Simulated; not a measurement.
# In2PtSe2: a trial structure relaxed, part 3 of 3

Aim: relax a trial structure of In2PtSe2 and see where it ends.

DFT PBE, scalar-relativistic, plane waves, PAW. The steps go on from the part before.

## (5) Spin check on a coarse mesh

The input, input.yaml:

```yaml
crystal:
  lattice:
    - [3.8031996863, 0.0, 0.0]
    - [-1.9015998432, 3.293667544, 0.0]
    - [0.0, 0.0, 9.5377894647]
  atoms:
    - { symbol: In, position: [0.6666666667, 0.3333333333, 0.3711840084] }
    - { symbol: In, position: [0.3333333333, 0.6666666667, 0.6288159916] }
    - { symbol: Pt, position: [0.0, 0.0, 0.0], spin: 1.0 }
    - { symbol: Se, position: [0.6666666667, 0.3333333333, 0.856801301] }
    - { symbol: Se, position: [0.3333333333, 0.6666666667, 0.143198699] }
basis:
  ecutwfc: 420
kpoints:
  mp_grid: { grid: [6, 6, 2] }
hamiltonian:
  xc: pbe
scf:
  occupations: { method: gaussian, width: 0.1 }
  lower_state_search: "off"
output:
  forces: true
  stress: true
  eigenvalues: true
  populations: true
magnetization:
  spin_polarized: true
```

Run with:

```console
> dft run input.yaml --threads 1 --pin off --max-ram 2560MiB --backend cpu --events-out ev --progress --plain --runs-dir out
```

The log of the run, shortened:

```text
[...]
SCF converged after 14 iterations
Magnetization: -0.0000 μB (38.0000 up, 38.0000 down)
Absolute magnetization: 0.0000 μB (∫|ρ↑−ρ↓|, with the PAW one-centre terms)
Spin contamination: 0.0000 ħ² per cell (⟨S²⟩ above its minimum at these occupations)
[...]
       -0.000000       0.110943       0.000000
        0.000000       0.000000       0.067066
  P = ⅓ Tr σ = 0.0963 GPa (0.963 kbar)
--- Band table (eV; the first three rows and the last of 28) ---
[...]
--- Löwdin populations: 5 sites ---
  site symbol       q [e]    m [muB]
     0     In     12.9616    -0.0000
     1     In     12.9616    -0.0000
     2     Pt     17.6117     0.0000
     3     Se     16.1235    -0.0000
     4     Se     16.1235    -0.0000
  spilling = 0.002870 (of n_electrons = 76.000000)
```

Run time: 17 s. Hardware: 1 thread of Arm Neoverse V1, shared host; peak memory 0.46 GiB.

By site:

```
atom  Löwdin electrons
 In1             12.96
 In2             12.96
 Pt3             17.61
 Se4             16.12
 Se5             16.12
```

The Löwdin counts miss 0.22 of the 76 electrons, which the atomic orbitals do not span, so they are no charges.

The same cell is solved with trial moments on Pt. The largest site moment that stays is 0.00 μB and the cell's total 0.00 μB. The workflow keeps spin only above 0.25 μB on a site, so the next run goes without spin.

## (6) Full relaxation

The end of the coarse run is made exact in the group found at a tolerance of 0.06 Å and reduced to its primitive cell.

The input, input.yaml:

```yaml
crystal:
  lattice:
    - [3.8031996863, 0.0, 0.0]
    - [-1.9015998432, 3.293667544, 0.0]
    - [0.0, 0.0, 9.5377894647]
  atoms:
    - { symbol: In, position: [0.6666666667, 0.3333333333, 0.3711840084] }
    - { symbol: In, position: [0.3333333333, 0.6666666667, 0.6288159916] }
    - { symbol: Pt, position: [0.0, 0.0, 0.0] }
    - { symbol: Se, position: [0.6666666667, 0.3333333333, 0.856801301] }
    - { symbol: Se, position: [0.3333333333, 0.6666666667, 0.143198699] }
basis:
  ecutwfc: 420
kpoints:
  mp_grid: { grid: [12, 12, 4] }
hamiltonian:
  xc: pbe
scf:
  occupations: { method: gaussian, width: 0.1 }
output:
  forces: true
  stress: true
  eigenvalues: true
  write_density: true
  write_potential: true
  elf: true
  volumetric_format: npy
relax:
  adjacent_minimum: "off"
  f_tol: 0.01
  max_steps: 80
  cell: { stress_tol: 0.05 }
```

Run with:

```console
> dft run input.yaml --threads 1 --pin off --max-ram 2560MiB --backend cpu --events-out ev --progress --plain --runs-dir out
```

The log of the run:

```text
Warning: RAYON_NUM_THREADS=1 ignored (pool sized by the plan → 1); use --threads N
[... 10 set-up lines as earlier in the session ...]
Crystal: 5 atoms, lattice volume = 119.475 Å³
Basis set: ecut = 420 eV, 2323 PW (Γ), exchange–correlation on 54×54×128 points (8 copies of the dense FFT grid, shifted against one another)
Bands: 46, of which v1, the nominal top of the filled ones, is band 38 counted from 1 (37 counted from 0)
[... 1 set-up line as earlier in the session ...]
Space group: P-3m1 (ITA 164), of the structure as read, at distance tolerance 4.9e-5 Å
k-points: 69 of 576
[... 10 set-up lines as earlier in the session ...]
SCF iter   1: F=—  HF=-34657.803899 eV  |F-HF|=—  |Δ(HF+E_count)|=         —  Δρ=2.29e-3  dr2=6.10e-3  ethr=1.77e-3  ⟨swp⟩=6.6  Hψ=11605  notcnv=0  defer=10
preconditioner: auto → Kerker (q_TF=auto, 2.530 Å⁻¹)  [metal: Δε(μ)=0.005 eV  Ē_g=12.406 eV  σ=0.100 eV  W_gap=0.03  n_scr=36 (ndim 8)  ℏωp=23.5 eV  f_vac=0.003  D(μ)=2.14/eV (n_scr^D=4)]
SCF iter   2: F=—  HF=-34657.805125 eV  |F-HF|=—  |Δ(HF+E_count)|=   1.23e-3  Δρ=1.06e-3  dr2=2.05e-3  ethr=8.02e-6  ⟨swp⟩=2.0  Hψ=4555  notcnv=0  defer=10
SCF iter   3: F=—  HF=-34657.805405 eV  |F-HF|=—  |Δ(HF+E_count)|=   2.80e-4  Δρ=6.11e-4  dr2=9.34e-4  ethr=2.70e-6  ⟨swp⟩=1.0  Hψ=3006  notcnv=0  defer=10
SCF iter   4: F=—  HF=-34657.805527 eV  |F-HF|=—  |Δ(HF+E_count)|=   1.22e-4  Δρ=1.39e-4  dr2=8.21e-5  ethr=1.23e-6  ⟨swp⟩=2.0  Hψ=3833  notcnv=0  defer=10
SCF iter   5: F=—  HF=-34657.805502 eV  |F-HF|=—  |Δ(HF+E_count)|=   2.43e-5  Δρ=6.14e-5  dr2=1.59e-5  ethr=1.08e-7  ⟨swp⟩=2.0  Hψ=5296  notcnv=0  defer=10
SCF iter   6: F=—  HF=-34657.805500 eV  |F-HF|=—  |Δ(HF+E_count)|=   2.19e-6  Δρ=2.92e-5  dr2=1.54e-6  ethr=2.10e-8  ⟨swp⟩=2.0  Hψ=5342  notcnv=0  defer=10
SCF iter   7: F=—  HF=-34657.805500 eV  |F-HF|=—  |Δ(HF+E_count)|=   2.40e-7  Δρ=1.16e-5  dr2=3.00e-7  ethr=2.03e-9  ⟨swp⟩=2.0  Hψ=5336  notcnv=0  defer=10
SCF iter   8: F=-34657.805500 eV  HF=-34657.805500 eV  |F-HF|=5.86e-9  |Δ(HF+E_count)|=   3.54e-8  Δρ=2.79e-6  dr2=1.11e-8  ethr=1.32e-10  ⟨swp⟩=11.7  Hψ=19829  notcnv=0
SCF 1 converged in 8 iterations: F = -34657.805500 eV  dr2 = 1.11e-8
relax step   1: F+E_penalty+E_count = -34657.80550039 eV  Δ(F+E_penalty+E_count) = +0.000e0 eV  max|allowed force component| = 1.546e-1 eV/Å  Δτ_max = 0.0000 Å  P = +0.515 GPa  Ω = 119.475 Å³  (8 SCF iters, dr2 threshold 1.00e-7 eV, accepted)
Crystal: 5 atoms, lattice volume = 121.066 Å³
Basis set: ecut = 420 eV, 2359 PW (Γ), exchange–correlation on 54×54×128 points (8 copies of the dense FFT grid, shifted against one another)
[... 2 set-up lines as earlier in the session ...]
iter 1 solved again at ethr=4.76e-6 eV; its pass at ethr=3.10e-3 eV (dr2=3.62e-3 eV) is discarded
SCF iter   1: F=—  HF=-34657.817301 eV  |F-HF|=—  |Δ(HF+E_count)|=         —  Δρ=1.84e-3  dr2=3.39e-3  ethr=4.76e-6  ⟨swp⟩=1.1  Hψ=14271  notcnv=0
preconditioner: auto → Kerker (q_TF=auto, 2.525 Å⁻¹)  [metal: Δε(μ)=0.017 eV  Ē_g=12.366 eV  σ=0.100 eV  W_gap=0.10  n_scr=36 (ndim 8)  ℏωp=23.4 eV  f_vac=0.001  D(μ)=2.19/eV (n_scr^D=4)]
SCF iter   2: F=—  HF=-34657.816617 eV  |F-HF|=—  |Δ(HF+E_count)|=   6.84e-4  Δρ=8.85e-4  dr2=6.79e-4  ethr=4.47e-6  ⟨swp⟩=2.1  Hψ=4175  notcnv=0
SCF iter   3: F=—  HF=-34657.816451 eV  |F-HF|=—  |Δ(HF+E_count)|=   1.66e-4  Δρ=2.45e-4  dr2=9.04e-5  ethr=8.93e-7  ⟨swp⟩=2.0  Hψ=5182  notcnv=0
SCF iter   4: F=—  HF=-34657.816408 eV  |F-HF|=—  |Δ(HF+E_count)|=   4.27e-5  Δρ=8.08e-5  dr2=1.05e-5  ethr=1.19e-7  ⟨swp⟩=2.6  Hψ=5130  notcnv=0
SCF iter   5: F=—  HF=-34657.816409 eV  |F-HF|=—  |Δ(HF+E_count)|=   1.40e-6  Δρ=2.48e-5  dr2=2.32e-6  ethr=1.38e-8  ⟨swp⟩=2.1  Hψ=5182  notcnv=0
SCF iter   6: F=—  HF=-34657.816409 eV  |F-HF|=—  |Δ(HF+E_count)|=   2.27e-7  Δρ=1.35e-5  dr2=1.18e-6  ethr=3.06e-9  ⟨swp⟩=2.1  Hψ=5315  notcnv=0
SCF iter   7: F=-34657.816409 eV  HF=-34657.816409 eV  |F-HF|=1.33e-7  |Δ(HF+E_count)|=   2.30e-8  Δρ=6.66e-6  dr2=2.01e-7  ethr=6.58e-10  ⟨swp⟩=6.2  Hψ=20524  notcnv=0
SCF 2 converged in 7 iterations: F = -34657.816409 eV  dr2 = 2.01e-7
relax step   2: F+E_penalty+E_count = -34657.81640912 eV  Δ(F+E_penalty+E_count) = -1.091e-2 eV  max|allowed force component| = 6.617e-2 eV/Å  Δτ_max = 0.0261 Å  P = +0.046 GPa  Ω = 121.066 Å³  energy of the carried Pulay correction = -3.386e-4 eV  (7 SCF iters, dr2 threshold 5.00e-7 eV, accepted)
Crystal: 5 atoms, lattice volume = 121.709 Å³
Basis set: ecut = 420 eV, 2373 PW (Γ), exchange–correlation on 54×54×128 points (8 copies of the dense FFT grid, shifted against one another)
iter 1 solved again at ethr=1.87e-5 eV; its pass at ethr=3.10e-3 eV (dr2=1.42e-2 eV) is discarded
SCF iter   1: F=—  HF=-34657.822088 eV  |F-HF|=—  |Δ(HF+E_count)|=         —  Δρ=1.87e-3  dr2=1.30e-2  ethr=1.87e-5  ⟨swp⟩=2.0  Hψ=14683  notcnv=0
preconditioner: auto → Kerker (q_TF=auto, 2.522 Å⁻¹)  [metal: Δε(μ)=0.013 eV  Ē_g=12.356 eV  σ=0.100 eV  W_gap=0.07  n_scr=36 (ndim 8)  ℏωp=23.3 eV  f_vac=0.002  D(μ)=2.10/eV (n_scr^D=4)]
SCF iter   2: F=—  HF=-34657.821013 eV  |F-HF|=—  |Δ(HF+E_count)|=   1.07e-3  Δρ=7.39e-4  dr2=2.55e-3  ethr=1.71e-5  ⟨swp⟩=1.0  Hψ=3174  notcnv=0
SCF iter   3: F=—  HF=-34657.820794 eV  |F-HF|=—  |Δ(HF+E_count)|=   2.19e-4  Δρ=2.96e-4  dr2=9.06e-4  ethr=3.36e-6  ⟨swp⟩=1.0  Hψ=3174  notcnv=0
SCF iter   4: F=—  HF=-34657.820712 eV  |F-HF|=—  |Δ(HF+E_count)|=   8.16e-5  Δρ=1.43e-4  dr2=1.32e-4  ethr=1.19e-6  ⟨swp⟩=1.3  Hψ=3211  notcnv=0
SCF iter   5: F=—  HF=-34657.820675 eV  |F-HF|=—  |Δ(HF+E_count)|=   3.71e-5  Δρ=5.47e-5  dr2=1.16e-5  ethr=1.73e-7  ⟨swp⟩=2.0  Hψ=4193  notcnv=0
SCF iter   6: F=—  HF=-34657.820669 eV  |F-HF|=—  |Δ(HF+E_count)|=   6.37e-6  Δρ=2.67e-5  dr2=1.49e-6  ethr=1.53e-8  ⟨swp⟩=2.0  Hψ=5508  notcnv=0
SCF iter   7: F=-34657.820670 eV  HF=-34657.820670 eV  |F-HF|=2.85e-8  |Δ(HF+E_count)|=   7.95e-7  Δρ=7.46e-6  dr2=9.02e-8  ethr=4.75e-10  ⟨swp⟩=10.3  Hψ=25606  notcnv=0
SCF 3 converged in 7 iterations: F = -34657.820670 eV  dr2 = 9.02e-8
  Residual-converged pass: ⟨swp⟩=1.0  Hψ=3450  notcnv=0  max |occ|·‖R‖ = 7.0e-9 eV (tolerance 1.0e-8 eV)  dr2=9.02e-8  dr2_onsite=6.24e-8  max |Δocc| = 8.0e-10
relax step   3: F+E_penalty+E_count = -34657.82066960 eV  Δ(F+E_penalty+E_count) = -4.260e-3 eV  max|allowed force component| = 5.937e-3 eV/Å  Δτ_max = 0.0176 Å  P = +0.027 GPa  Ω = 121.709 Å³  energy of the carried Pulay correction = -4.743e-4 eV  (7 SCF iters, dr2 threshold 3.61e-7 eV, accepted)
[... 12 lines left out ...]
relax step   4: F+E_penalty+E_count = -34657.82525146 eV  Δ(F+E_penalty+E_count) = -4.582e-3 eV  max|allowed force component| = 5.187e-2 eV/Å  Δτ_max = 0.0200 Å  P = -0.155 GPa  Ω = 122.822 Å³  energy of the carried Pulay correction = -7.072e-4 eV  (7 SCF iters, dr2 threshold 4.01e-7 eV, accepted)
[... 11 lines left out ...]
relax step   5: F+E_penalty+E_count = -34657.82623779 eV  Δ(F+E_penalty+E_count) = -9.863e-4 eV  max|allowed force component| = 7.412e-2 eV/Å  Δτ_max = 0.0134 Å  P = +0.182 GPa  Ω = 122.832 Å³  energy of the carried Pulay correction = -7.093e-4 eV  (7 SCF iters, dr2 threshold 1.69e-7 eV, accepted)
[... 12 lines left out ...]
relax step   6: F+E_penalty+E_count = -34657.82706448 eV  Δ(F+E_penalty+E_count) = -8.267e-4 eV  max|allowed force component| = 2.814e-3 eV/Å  Δτ_max = 0.0080 Å  P = -0.010 GPa  Ω = 122.881 Å³  energy of the carried Pulay correction = -7.196e-4 eV  (7 SCF iters, dr2 threshold 3.43e-7 eV, accepted)
Basis set: ecut = 420 eV, 2433 PW (Γ), exchange–correlation on 54×54×144 points (8 copies of the dense FFT grid, shifted against one another)
Initial wavefunctions: pseudopotential atomic-orbital guess (no wavefunctions were taken with the density)
iter 1 solved again at ethr=1.84e-7 eV; its pass at ethr=3.10e-3 eV (dr2=1.40e-4 eV) is discarded
SCF iter   1: F=—  HF=-34657.825030 eV  |F-HF|=—  |Δ(HF+E_count)|=         —  Δρ=4.90e-4  dr2=7.40e-6  ethr=1.84e-7  ⟨swp⟩=3.0  Hψ=18565  notcnv=0
preconditioner: auto → Kerker (q_TF=auto, 2.518 Å⁻¹)  [metal: Δε(μ)=0.051 eV  Ē_g=12.332 eV  σ=0.100 eV  W_gap=0.28  n_scr=36 (ndim 8)  ℏωp=23.2 eV  f_vac=0.002  D(μ)=2.01/eV (n_scr^D=4)]
SCF iter   2: F=—  HF=-34657.826991 eV  |F-HF|=—  |Δ(HF+E_count)|=   1.96e-3  Δρ=2.48e-4  dr2=1.83e-6  ethr=9.74e-9  ⟨swp⟩=2.0  Hψ=3969  notcnv=0
SCF iter   3: F=—  HF=-34657.827675 eV  |F-HF|=—  |Δ(HF+E_count)|=   6.84e-4  Δρ=1.66e-5  dr2=1.11e-7  ethr=2.41e-9  ⟨swp⟩=2.0  Hψ=3969  notcnv=0
SCF iter   4: F=—  HF=-34657.827677 eV  |F-HF|=—  |Δ(HF+E_count)|=   2.29e-6  Δρ=2.30e-6  dr2=7.98e-9  ethr=1.46e-10  ⟨swp⟩=2.0  Hψ=5617  notcnv=0
SCF iter   5: F=—  HF=-34657.827677 eV  |F-HF|=—  |Δ(HF+E_count)|=   1.24e-8  Δρ=1.00e-6  dr2=2.23e-9  ethr=1.05e-11  ⟨swp⟩=1.9  Hψ=3792  notcnv=0
SCF iter   6: F=—  HF=-34657.827677 eV  |F-HF|=—  |Δ(HF+E_count)|=   1.80e-9  Δρ=2.71e-7  dr2=5.68e-10  ethr=2.94e-12  ⟨swp⟩=2.0  Hψ=5303  notcnv=0
SCF iter   7: F=—  HF=-34657.827677 eV  |F-HF|=—  |Δ(HF+E_count)|=  7.28e-11  Δρ=1.86e-7  dr2=2.95e-10  ethr=1.00e-12  ⟨swp⟩=2.0  Hψ=4794  notcnv=0
SCF iter   8: F=—  HF=-34657.827677 eV  |F-HF|=—  |Δ(HF+E_count)|=  7.28e-12  Δρ=7.51e-8  dr2=6.08e-11  ethr=1.00e-12  ⟨swp⟩=1.0  Hψ=3174  notcnv=0
SCF iter   9: F=-34657.827677 eV  HF=-34657.827677 eV  |F-HF|=0.00e0  |Δ(HF+E_count)|=  1.46e-11  Δρ=2.71e-8  dr2=2.96e-12  ethr=1.00e-12  ⟨swp⟩=5.0  Hψ=11663  notcnv=0
SCF 7 converged in 9 iterations: F = -34657.827677 eV  dr2 = 2.96e-12
relax step   7: F+E_penalty+E_count = -34657.82767733 eV  Δ(F+E_penalty+E_count) = -6.129e-4 eV  max|allowed force component| = 2.705e-3 eV/Å  Δτ_max = 0.0000 Å  P = -0.014 GPa  Ω = 122.881 Å³  stress off target by 1.61e-2 GPa  SCF on the basis re-selected at this cell (its energy is not comparable with the rows above)  (9 SCF iters)
basis re-selected at this cell: Δ(F+E_penalty+E_count) = -6.129e-4 eV, ΔP = -0.003 GPa vs the last step (what re-selecting the basis moved, of the pressure what is left beyond the Pulay correction that the steps carried, after the strain that the cell walked since its last selection, with what the two solves' SCF thresholds leave and, on support functions, any second-order correction that the steps lacked; it is no measure of the basis error at this ecutwfc). The dense FFT grid was sized anew with the basis: this SCF ran on 27×27×72 points, the steps before it on 27×27×64, so part of this shift can come from that change (see relax.cell in the input reference). This SCF's stress stands 1.61e-2 GPa from its target on what of the cell is left free (relax.cell.stress_tol is 5.00e-2 GPa) and its largest allowed force component is 2.71e-3 eV/Å (relax.f_tol is 1.00e-2 eV/Å): within both
SCF converged after 9 iterations
Free energy (F): -34657.827677 eV
Harris-Foulkes:  -34657.827677 eV  (|F-HF|=0.00e0)
Internal energy: -34657.817609 eV  (E = F + TS)
E sigma→0 (E₀):  -34657.822643 eV
Entropy (-TS):   -0.010068 eV (-2.014 meV/atom)
Fermi energy:    10.607101 eV
--- Per-component energies (eV) ---
  E_band       = -1111.583640
  E_kinetic    = 1353.414354
  E_local      = -11746.287003  (includes V_loc(G=0)·N_el)
  E_nonlocal   = -256.926621
  E_hartree    = 5342.645087
  E_xc         = -901.028741
  E_vxc        = -697.438393  (∫ρ·V_xc dr)
  E_paw        = -21581.271862  (= ΣΔE_a)
  E_vpaw       = -449.635022  (= ΣTr[D̂ρ^β])
  E_aug_tail   = -0.000959  (compensation charges beyond the density's cutoff)
  E_ewald      = -6868.361864
  E_smearing   = -0.010068  (= −TS)
  E_closure    = -0.000000  (closes the sum)
  Σ components = -34657.827677   (vs F -34657.827677, Δ=0.00e0)
--- Forces (eV/Å), atoms counted from 1 ---
  atom   1  In    -0.00000000     0.00000000    -0.00005865
  atom   2  In     0.00000000    -0.00000000     0.00005865
  atom   3  Pt     0.00000000     0.00000000     0.00000000
  atom   4  Se     0.00000000    -0.00000000    -0.00270507
  atom   5  Se    -0.00000000     0.00000000     0.00270507
  max |Σ_I F_I| component: 1.85e-17 eV/Å
--- Stress (GPa, compression-positive) ---
       -0.016094       0.000000      -0.000000
        0.000000      -0.016094      -0.000000
       -0.000000      -0.000000      -0.009083
  P = ⅓ Tr σ = -0.0138 GPa (-0.138 kbar)
--- Band table (eV; the first three rows and the last of 69) ---
  k-point 0: bands = ["-88.1922", "-42.4458", "-42.4458", "-42.3905", "-37.8136", "-37.8136", "-37.8120", "-37.8120", "-37.8103", "-37.8103", "-37.8087", "-37.8087", "-37.8076", "-37.8073", "-4.3019", "-3.9791", "-3.9791", "-3.9784", "-3.9489", "-3.9489", "-3.8639", "-3.8639", "-3.8592", "-3.7791", "-3.7791", "-2.8866", "2.5823", "4.9238", "5.0431", "5.0431", "5.3490", "7.2526", "7.2526", "8.3143", "9.3399", "9.3399", "10.3937", "11.7103", "12.0935", "12.0935", "14.4648", "16.3517", "16.3517", "16.6739", "16.6739", "16.9403"]
  k-point 1: bands = ["-88.1922", "-42.4458", "-42.4458", "-42.3905", "-37.8136", "-37.8136", "-37.8120", "-37.8120", "-37.8103", "-37.8103", "-37.8087", "-37.8087", "-37.8076", "-37.8073", "-4.2992", "-3.9791", "-3.9791", "-3.9656", "-3.9489", "-3.9489", "-3.8769", "-3.8638", "-3.8638", "-3.7791", "-3.7791", "-2.8866", "2.7326", "4.1604", "5.0431", "5.0431", "6.2441", "7.2527", "7.2527", "8.2632", "9.3386", "9.3386", "9.5761", "12.1007", "12.1007", "12.6234", "14.4924", "16.0250", "16.0908", "16.0908", "17.0814", "17.0814"]
  k-point 2: bands = ["-88.1922", "-42.4458", "-42.4458", "-42.3905", "-37.8136", "-37.8136", "-37.8120", "-37.8120", "-37.8103", "-37.8103", "-37.8087", "-37.8087", "-37.8076", "-37.8073", "-4.2966", "-3.9791", "-3.9791", "-3.9489", "-3.9489", "-3.9429", "-3.9043", "-3.8638", "-3.8638", "-3.7791", "-3.7791", "-2.8866", "2.9914", "3.6351", "5.0432", "5.0432", "6.9794", "7.2527", "7.2527", "8.0615", "8.9830", "9.3373", "9.3373", "12.1079", "12.1079", "13.4665", "14.8288", "14.8391", "15.9548", "15.9548", "17.4655", "17.4655"]
  k-point 68: bands = ["-88.1920", "-42.4516", "-42.4516", "-42.3899", "-37.8135", "-37.8128", "-37.8128", "-37.8118", "-37.8103", "-37.8094", "-37.8094", "-37.8088", "-37.8071", "-37.8071", "-4.0171", "-3.9822", "-3.9822", "-3.9253", "-3.9253", "-3.8984", "-3.8455", "-3.7980", "-3.7980", "-3.7945", "-2.7234", "-2.7234", "4.4936", "4.7589", "4.7589", "6.0774", "6.0774", "6.8755", "7.1496", "7.1496", "7.5541", "8.7627", "8.7627", "9.9176", "9.9176", "10.0004", "11.8128", "13.1599", "13.1599", "15.2632", "15.2632", "16.0757"]
--- Relaxed structure (6 steps of the walk, 6 accepted, 1 SCFs on fresh bases) ---
  F+E_penalty+E_count = -34657.82767733 eV   max|allowed force component| = 2.705e-3 eV/Å   (the final SCF, on the basis selected at the relaxed cell)
  cell:  # Å, volume = 122.8812 Å³
    - [3.7763090447236585, 2.866352312517608e-11, 4.1641091560927086e-33]
    - [-1.8881545223866525, 3.270379565257303, 1.371630701270777e-32]
    - [-1.6899766381094372e-32, 6.963383624669893e-33, 9.94991980708506]
  atoms:
    - { symbol: In, position: [0.6666666666666666, 0.33333333333333337, 0.3740401837063329] }
    - { symbol: In, position: [0.3333333333333333, 0.6666666666666666, 0.6259598162936673] }
    - { symbol: Pt, position: [-2.3287377924855618e-33, -2.416913768562865e-34, 1.81878985942931e-19] }
    - { symbol: Se, position: [0.6666666666666666, 0.33333333333333337, 0.8640423989994349] }
    - { symbol: Se, position: [0.3333333333333333, 0.6666666666666666, 0.13595760100056525] }
```

Wall time 3.1 min (1 thread of Arm Neoverse V1, shared host); peak memory 0.6 GiB.

The steps of the relaxation:

| step | energy from step 1 (eV/cell) | largest force component (eV/Å) | pressure (GPa) | volume (Å³) |
| --- | --- | --- | --- | --- |
| 1 | 0.0000 | 0.1546 | 0.52 | 119.47 |
| 2 | -0.0109 | 0.0662 | 0.05 | 121.07 |
| 3 | -0.0152 | 0.0059 | 0.03 | 121.71 |
| 4 | -0.0198 | 0.0519 | -0.16 | 122.82 |
| 5 | -0.0207 | 0.0741 | 0.18 | 122.83 |
| 6 | -0.0216 | 0.0028 | -0.01 | 122.88 |
| 7 | -0.0222 | 0.0027 | -0.01 | 122.88 |

Step 1 is the start. Step 7 repeats the geometry before it on a plane-wave basis chosen anew for that cell, so its energy need not be comparable with the rows above.

|  | before | after | change |
| --- | --- | --- | --- |
| a (Å) | 3.803 | 3.776 | -0.7 % |
| b (Å) | 3.803 | 3.776 | -0.7 % |
| c (Å) | 9.538 | 9.950 | +4.3 % |
| volume (Å³/atom) | 23.89 | 24.58 | +2.9 % |
| shortest distance (Å) | 2.586 | 2.566 | -0.8 % |
| space group (0.01 Å) | P-3m1 | P-3m1 | same |

The run keeps the 12 symmetry operations of the start, so it could not have lowered the symmetry.

Density in a lattice plane of the grid's cell (edges 3.78 and 9.95 Å, at 0.333 of the third edge), which holds In and Se.

Ten even steps from ' ' (0.04 e/Å³) to '@' (27.62 e/Å³):
```
                    
            --==..  
            ##@@..  
                    
                    
                    
                    
                    
                    
                    
                    
            ::--..  
            ::--..  
                    
                    
                    
                    
                    
                    
                    
```
Columns run along the first of these edges and rows up along the second, over one cell in 10 and 20 even steps from the bottom left corner. Atoms in the plane (fractional): In at (0.67, 0.37), Se at (0.67, 0.86).

ELF in the same plane.

Ten even steps from '0' (0.01) to '9' (0.81):
```
3333578876
5224895488
6114884379
4103799998
2111478985
2332222222
3333221112
3333321123
3333322223
3333333333
3223333333
3223320013
3212320013
2112233332
2332222222
4675311112
6887410002
5776310002
3443210002
2333223322
```
Columns run along the first of these edges and rows up along the second, over one cell in 10 and 20 even steps from the bottom left corner. Atoms in the plane (fractional): In at (0.67, 0.37), Se at (0.67, 0.86).

Both are smooth fields of the valence electrons: close to the nuclei they are not physical.

Outside the cores ELF peaks at 0.84 beside Se, off the lines to its neighbours, 0.8 Å from Se; 0.79 in the shell around Se, 0.8 Å from Se.

## (7) Summary of results

This closing draws on all 3 parts. Changes of volume or cell count from the first structure of part 1.

```
                              quantity                                                                       value
symmetry at the end (tolerance 0.05 Å)                                                 space group P-3m1 (No. 164)
                     conventional cell  a = 3.776 Å, b = 3.776 Å, c = 9.950 Å, α = 90.00°, β = 90.00°, γ = 120.00°
                                volume                                                               24.58 Å³/atom
              energy over the elements                                                               -0.19 eV/atom
                       gap on the mesh                                                                none (metal)
```

The space group P-3m1 (No. 164) is kept, and the volume per atom shrinks by 5.5 % from the first guess. It lies below the elements, which doesn't yet make it stable: competing phases were not computed in this session. No finished test with a distortion of lower symmetry is shown, so the end may be a saddle point. Spin-orbit coupling is left out for Pt. Other magnetic orders were not searched.
